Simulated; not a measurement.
# CaC2: the cost of one run

Computed with an electronic-structure code (DFT PBE, scalar-relativistic, plane waves, PAW, unless a step's input says otherwise).

1 further run of the same task is left out (set aside as unsound or not needed).

**1. The system as given**

The structure is tetragonal, space group I4/mmm (No. 139). Conventional cell: a = 3.890 Å, b = 3.890 Å, c = 6.391 Å, α = 90.00°, β = 90.00°, γ = 90.00°. Ca (site symmetry 4/mmm) has 10 C at 2.57 to 2.82 Å as nearest neighbours. C (site symmetry 4mm) is surrounded by 1 C at 1.26 Å.

Structure file:

```cif
data_structure
_symmetry_space_group_name_H-M 'P 1'
_symmetry_Int_Tables_number 1
_cell_length_a 4.2166
_cell_length_b 4.2166
_cell_length_c 4.2166
_cell_angle_alpha 125.057
_cell_angle_beta 125.057
_cell_angle_gamma 81.443
_cell_volume 48.37
loop_
_atom_site_label
_atom_site_type_symbol
_atom_site_fract_x
_atom_site_fract_y
_atom_site_fract_z
_atom_site_occupancy
Ca1 Ca 0.00000 0.00000 0.00000 1
C1 C 0.59860 0.59860 0.00000 1
C2 C 0.40140 0.40140 0.00000 1
```

It goes back to an entry of the Materials Project, which need not be the stable form.

It is the result of an earlier relaxation at this level (volume 16.12 Å³/atom; gap on the mesh: 1.37 eV).

**2. Relaxing at 13 GPa**

At a set pressure the run lowers the enthalpy E + PV, so the energy alone may rise along the way.

input.yaml reads:

```yaml
crystal:
  lattice:
    - [-1.9451531477, 1.9451531477, 3.1957266602]
    - [1.9451531477, -1.9451531477, 3.1957266602]
    - [1.9451531477, 1.9451531477, -3.1957266602]
  atoms:
    - { symbol: Ca, position: [0.0, 0.0, 0.0] }
    - { symbol: C, position: [0.5985966913, 0.5985966913, 0.0] }
    - { symbol: C, position: [0.4014033087, 0.4014033087, 0.0] }
basis:
  ecutwfc: 420
kpoints:
  mp_grid: { grid: [10, 10, 10] }
hamiltonian:
  xc: pbe
scf:
  occupations: { method: fixed }
output:
  forces: true
  stress: true
  eigenvalues: true
relax:
  adjacent_minimum: "off"
  f_tol: 0.001
  max_steps: 60
  cell: { stress_tol: 0.02, p_target: 13.0 }
```

**Question.** How long does this run take on 1 thread of an x86-64 CPU, shared host, and how much memory does it need?

About 33 s, with a peak of 0.39 GiB.
